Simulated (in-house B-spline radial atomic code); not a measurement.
# No⁺: a fraction of an electron moved 6p → 7p, part 2 of 2

Aim: the energy of No⁺ as a fraction of an electron is moved 6p → 7p, to see how far it bends away from a straight line.

Calculated with an in-house B-spline radial atomic code; scalar-relativistic (X2C) HSE06, spin-polarised. Aim: the energy of No⁺ as a fraction of an electron is moved 6p → 7p, to see how far it bends away from a straight line.

### Step 8. 0.75 electron moved 6p → 7p

Settings, as recorded:

```ini
Z = 102
electrons = 101.0
configuration = [Xe] 4f14 5d10 5f14 6s2 6p5.25 7s1 7p0.75
hamiltonian = x2c
method = hse06
spin_polarised = True
nucleus = fermi
rms_radius = 5.8989240695087215
mass_number = 259
atomic_mass = 259.100998364
speed_of_light = 137.035999084
```

Main fields:

```text
{
  "status": "converged",
  "scf [iteration, energy, orbital gradient]": [
    [1, -36594.6427936, 2.23],
    [2, -36595.0933586, 0.3],
    [3, -36597.644843, 0.139],
    [4, -36598.2200209, 0.044],
    [5, -36598.0689888, 0.0775],
    [6, -36598.2874245, 0.0171],
    [7, -36598.2985486, 0.00264],
    [8, -36598.2988046, 8.29e-05],
    [9, -36598.2988048, 7.7e-06],
    [10, -36598.2988048, 9.16e-07]
  ],
  "energy [hartree]": {"total": -36598.2988048, "kinetic": 47871.9993457, "nuclear": -97357.014577, "coulomb": 13479.3550451, "exact_exchange": -143.993516006, "xc": -448.645102671},
  "orbitals [hartree, bohr; first row names the columns]": [
    ["name", "occ", "eps", "<r>"],
    ["1s up", 1.0, -5491.4425, 0.010606],
    ["1s down", 1.0, -5491.4396, 0.010606],
    ["2s up", 1.0, -1071.2784, 0.047534],
    ["2s down", 1.0, -1071.2769, 0.047534],
    ["2p up", 3.0, -863.1646, 0.04588],
    ["2p down", 3.0, -863.16263, 0.04588],
    ["3s up", 1.0, -280.21251, 0.12523],
    ["3s down", 1.0, -280.21111, 0.12523],
    ["3p up", 3.0, -223.39381, 0.13128],
    ["3p down", 3.0, -223.3924, 0.13128],
    ["3d up", 5.0, -177.48384, 0.12151],
    ["3d down", 5.0, -177.48301, 0.12151],
    ["4s up", 1.0, -76.159604, 0.27001],
    ["4s down", 1.0, -76.156758, 0.27001],
    ["4p up", 3.0, -57.509958, 0.29371],
    ["4p down", 3.0, -57.50719, 0.29371],
    ["4d up", 5.0, -40.163055, 0.30543],
    ["4d down", 5.0, -40.160955, 0.30542],
    ["5s up", 1.0, -18.049889, 0.5477],
    ["5s down", 1.0, -18.044186, 0.54778],
    ["5p up", 3.0, -11.987653, 0.61916],
    ["5p down", 3.0, -11.983273, 0.61916],
    ["4f up", 7.0, -23.486161, 0.29465],
    ["4f down", 7.0, -23.484699, 0.29464],
    ["5d up", 5.0, -6.0088531, 0.71874],
    ["5d down", 5.0, -6.0043658, 0.71812],
    ["5f up", 7.0, -0.71516822, 1.037],
    ["5f down", 7.0, -0.70145226, 1.0293],
    ["6s up", 1.0, -2.8739278, 1.2108],
    ["6s down", 1.0, -2.8294494, 1.2089],
    ["6p up", 3.0, -1.4455271, 1.5317],
    ["6p down", 2.25, -1.3838551, 1.5296],
    ["7s up", 1.0, -0.46118301, 3.2618],
    ["7p up", 0.75, -0.2474337, 4.487]
  ],
  "sum_r [bohr^k]": {"-1": 1019.367, "1": 55.66902, "2": 77.01374},
  "energy_minus_base [hartree]": 0.82822046
}
```

Wall time 1.9 s (1 thread, shared host).

### Step 9. 0.875 electron moved 6p → 7p

The settings differ from step 8 so:

```diff
@@ -2,3 +2,3 @@
 electrons = 101.0
-configuration = [Xe] 4f14 5d10 5f14 6s2 6p5.25 7s1 7p0.75
+configuration = [Xe] 4f14 5d10 5f14 6s2 6p5.125 7s1 7p0.875
 hamiltonian = x2c
```

Main fields:

```text
{
  "status": "converged",
  "scf [iteration, energy, orbital gradient]": [
    [1, -36594.5240462, 2.23],
    [2, -36595.2971784, 0.296],
    [3, -36597.6179124, 0.126],
    [4, -36598.0932018, 0.0401],
    [5, -36597.9761204, 0.0687],
    [6, -36598.1447991, 0.0172],
    [7, -36598.1558938, 0.00246],
    [8, -36598.1561198, 7.15e-05],
    [9, -36598.15612, 6.37e-06],
    [10, -36598.15612, 7.61e-07]
  ],
  "energy [hartree]": {"total": -36598.15612, "kinetic": 47871.8133092, "nuclear": -97353.8659668, "coulomb": 13476.4968953, "exact_exchange": -143.981931092, "xc": -448.618426572},
  "orbitals [hartree, bohr; first row names the columns]": [
    ["name", "occ", "eps", "<r>"],
    ["1s up", 1.0, -5491.4735, 0.010606],
    ["1s down", 1.0, -5491.4703, 0.010606],
    ["2s up", 1.0, -1071.308, 0.047534],
    ["2s down", 1.0, -1071.3063, 0.047534],
    ["2p up", 3.0, -863.19431, 0.04588],
    ["2p down", 3.0, -863.19202, 0.04588],
    ["3s up", 1.0, -280.24102, 0.12523],
    ["3s down", 1.0, -280.23941, 0.12523],
    ["3p up", 3.0, -223.42233, 0.13128],
    ["3p down", 3.0, -223.42067, 0.13128],
    ["3d up", 5.0, -177.51234, 0.12151],
    ["3d down", 5.0, -177.51137, 0.12151],
    ["4s up", 1.0, -76.188256, 0.27001],
    ["4s down", 1.0, -76.184995, 0.27001],
    ["4p up", 3.0, -57.538638, 0.29371],
    ["4p down", 3.0, -57.535429, 0.29371],
    ["4d up", 5.0, -40.19171, 0.30543],
    ["4d down", 5.0, -40.189279, 0.30542],
    ["5s up", 1.0, -18.078895, 0.54771],
    ["5s down", 1.0, -18.07228, 0.5478],
    ["5p up", 3.0, -12.01685, 0.61918],
    ["5p down", 3.0, -12.011687, 0.61918],
    ["4f up", 7.0, -23.514713, 0.29465],
    ["4f down", 7.0, -23.513004, 0.29464],
    ["5d up", 5.0, -6.038494, 0.7188],
    ["5d down", 5.0, -6.0332036, 0.71808],
    ["5f up", 7.0, -0.74476281, 1.0348],
    ["5f down", 7.0, -0.7288921, 1.0267],
    ["6s up", 1.0, -2.904628, 1.21],
    ["6s down", 1.0, -2.8530614, 1.2078],
    ["6p up", 3.0, -1.4732412, 1.5278],
    ["6p down", 2.125, -1.4020421, 1.5269],
    ["7s up", 1.0, -0.47391243, 3.2356],
    ["7p up", 0.875, -0.25552987, 4.4241]
  ],
  "sum_r [bohr^k]": {"-1": 1019.336, "1": 55.90403, "2": 78.55482},
  "energy_minus_base [hartree]": 0.970905343
}
```

Run time: 1.9 s. Hardware: 1 thread, shared host.

### Step 10. 1 electron moved 6p → 7p

The settings differ from step 9 so:

```diff
@@ -2,3 +2,3 @@
 electrons = 101.0
-configuration = [Xe] 4f14 5d10 5f14 6s2 6p5.125 7s1 7p0.875
+configuration = [Xe] 4f14 5d10 5f14 6s2 6p5 7s1 7p1
 hamiltonian = x2c
```

Main fields:

```text
{
  "status": "converged",
  "scf [iteration, energy, orbital gradient]": [
    [1, -36594.4017155, 2.23],
    [2, -36595.438698, 0.292],
    [3, -36597.5643833, 0.116],
    [4, -36597.9616277, 0.0392],
    [5, -36597.870704, 0.0611],
    [6, -36598.0009768, 0.0172],
    [7, -36598.0119938, 0.00231],
    [8, -36598.0121879, 6.27e-05],
    [9, -36598.012188, 5.31e-06],
    [10, -36598.012188, 6.29e-07]
  ],
  "energy [hartree]": {"total": -36598.012188, "kinetic": 47871.6263342, "nuclear": -97350.740277, "coulomb": 13473.6654341, "exact_exchange": -143.971231096, "xc": -448.592448298},
  "orbitals [hartree, bohr; first row names the columns]": [
    ["name", "occ", "eps", "<r>"],
    ["1s up", 1.0, -5491.5043, 0.010606],
    ["1s down", 1.0, -5491.5006, 0.010606],
    ["2s up", 1.0, -1071.3373, 0.047534],
    ["2s down", 1.0, -1071.3355, 0.047534],
    ["2p up", 3.0, -863.22379, 0.04588],
    ["2p down", 3.0, -863.22119, 0.04588],
    ["3s up", 1.0, -280.26931, 0.12523],
    ["3s down", 1.0, -280.26749, 0.12523],
    ["3p up", 3.0, -223.45063, 0.13128],
    ["3p down", 3.0, -223.44872, 0.13128],
    ["3d up", 5.0, -177.54063, 0.12151],
    ["3d down", 5.0, -177.5395, 0.12151],
    ["4s up", 1.0, -76.216687, 0.27001],
    ["4s down", 1.0, -76.213007, 0.27001],
    ["4p up", 3.0, -57.567098, 0.29371],
    ["4p down", 3.0, -57.563442, 0.29371],
    ["4d up", 5.0, -40.220143, 0.30543],
    ["4d down", 5.0, -40.217377, 0.30542],
    ["5s up", 1.0, -18.107677, 0.54771],
    ["5s down", 1.0, -18.100135, 0.54781],
    ["5p up", 3.0, -12.045819, 0.6192],
    ["5p down", 3.0, -12.039857, 0.61921],
    ["4f up", 7.0, -23.543043, 0.29465],
    ["4f down", 7.0, -23.541084, 0.29464],
    ["5d up", 5.0, -6.0678961, 0.71886],
    ["5d down", 5.0, -6.0617856, 0.71804],
    ["5f up", 7.0, -0.77409132, 1.0326],
    ["5f down", 7.0, -0.75604299, 1.024],
    ["6s up", 1.0, -2.9350335, 1.2091],
    ["6s down", 1.0, -2.8763169, 1.2067],
    ["6p up", 3.0, -1.5006333, 1.524],
    ["6p down", 2.0, -1.4198412, 1.5242],
    ["7s up", 1.0, -0.4864613, 3.2105],
    ["7p up", 1.0, -0.26353454, 4.3642]
  ],
  "sum_r [bohr^k]": {"-1": 1019.305, "1": 56.12919, "2": 79.99242},
  "energy_minus_base [hartree]": 1.11483728
}
```

It took 1.9 s on 1 thread, shared host.

### Step 11. Energy against the fraction

The summary covers parts 1 to 2.

| fraction | energy change (eV) | less the straight line (eV) | level 6p down (eV) | level 7p up (eV) | sum of <r²> (bohr²) |
| --- | --- | --- | --- | --- | --- |
| 0 | 0.0000 | 0.0000 | -34.440 | empty | 64.811 |
| 0.125 | 3.6624 | -0.1296 | -35.008 | -5.557 | 67.291 |
| 0.25 | 7.3631 | -0.2209 | -35.563 | -5.807 | 69.566 |
| 0.375 | 11.1014 | -0.2747 | -36.105 | -6.048 | 71.652 |
| 0.5 | 14.8770 | -0.2912 | -36.634 | -6.282 | 73.576 |
| 0.625 | 18.6892 | -0.2710 | -37.151 | -6.509 | 75.358 |
| 0.75 | 22.5370 | -0.2152 | -37.657 | -6.733 | 77.014 |
| 0.875 | 26.4197 | -0.1246 | -38.152 | -6.953 | 78.555 |
| 1 | 30.3363 | 0.0000 | -38.636 | -7.171 | 79.992 |

**Reading.** From fraction 0 to 1 the energy changes by 30.336 eV. It sags under the straight line by up to 0.29 eV (at 0.5). Slater's transition state, the slope from the orbital energies at fraction 0.5 (Janak's theorem), gives 30.352 eV for the whole step. Here exact exchange is taken at spherical fractional occupations, which leaves self-interaction in open p, d and f shells; that spoils the energies somewhat, at whole numbers too.
